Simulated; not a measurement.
This script for vertical spin-state energies of BFH4SSi, SMILES FB[SiH2]S with the program's Python interface holds a mistake.

Script `bfh4ssi.py`:
```python
# -*- coding: utf-8 -*-
"""Gap between spin states of BFH4SSi at one geometry."""

import dft as az

geometry_ang = [
    ("F", (-1.4694, -1.5597, 0.5469)),
    ("B", (-0.7749, -0.3851, 1.0296)),
    ("Si", (0.2224, 0.7151, -0.2113)),
    ("S", (1.8045, -0.4893, -1.1798)),
    ("H", (-0.7785, -0.1335, 2.1657)),
    ("H", (-0.6456, 1.3124, -1.2042)),
    ("H", (0.9491, 1.7927, 0.5528)),
    ("H", (0.7846, -1.3097, -1.7555)),
]
bfh4ssi = az.Crystal.molecule()
for symbol, xyz in geometry_ang:
    bfh4ssi = bfh4ssi.atom(symbol, xyz)

job = (
    bfh4ssi.calculation()
    .basis(gaussian="cc-pVTZ")
    .functional("PBE", dispersion="d4")
    .occupations("fermi_dirac", width=0.1)
)
found = {}
for unpaired in [0, 2]:
    r = job.spin("collinear", total=unpaired).run().report
    s = unpaired / 2
    found[unpaired] = r["free_energy_ev"]
    print(f"2S+1 = {unpaired + 1}: E = {found[unpaired]:.5f} eV, <S^2> = {abs(r['mean_field']['state']['spin_squared']):.3f} (pure state {s * (s + 1):.2f})")
lowest = min(found, key=found.get)
for unpaired, e in found.items():
    print(f"multiplicity {unpaired + 1}: {23.060548 * (e - found[lowest]):.1f} kcal/mol above the lowest")
```

```console
$ python bfh4ssi.py
Traceback (most recent call last):
  File "bfh4ssi.py", line 28, in <module>
    r = job.spin("collinear", total=unpaired).run().report
        ~~~~~~~~~~~~~~~~~~~~~~~~~~~~~~~~~~~~~~~~~^^
  ...
dft.RefusalError: invalid value for `basis.gaussian`: such a run doesn't read scf.occupations; remove what it names
```
(Library frames cut from the traceback.)

Find the fault and give the corrected script.

The fault: in this program a Gaussian-basis run takes no smearing. The correction:

```diff
--- before
+++ after
@@ -23,3 +23,2 @@
     .functional("PBE", dispersion="d4")
-    .occupations("fermi_dirac", width=0.1)
 )
```

With that change:

```console
$ python bfh4ssi.py
2S+1 = 1: E = -22161.95176 eV, <S^2> = 0.000 (pure state 0.00)
2S+1 = 3: E = -22159.10717 eV, <S^2> = 2.005 (pure state 2.00)
multiplicity 1: 0.0 kcal/mol above the lowest
multiplicity 3: 65.6 kcal/mol above the lowest
```

Notes:
- Total energies depend on the basis set; only differences at equal settings carry meaning.
- The geometry is a force-field or estimated start, not a minimum of this method, and the basis set is short of its limit. All parts are taken at fixed geometry, without zero-point energy.
- Wall time of the script: 17 s on 1 thread of Arm Neoverse V2, on a shared host, peak memory 0.34 GiB.

(A comment or docstring line of the script was reworded after the run, the code is as it ran; lines on the test bed's own set-up are left out of the output.)
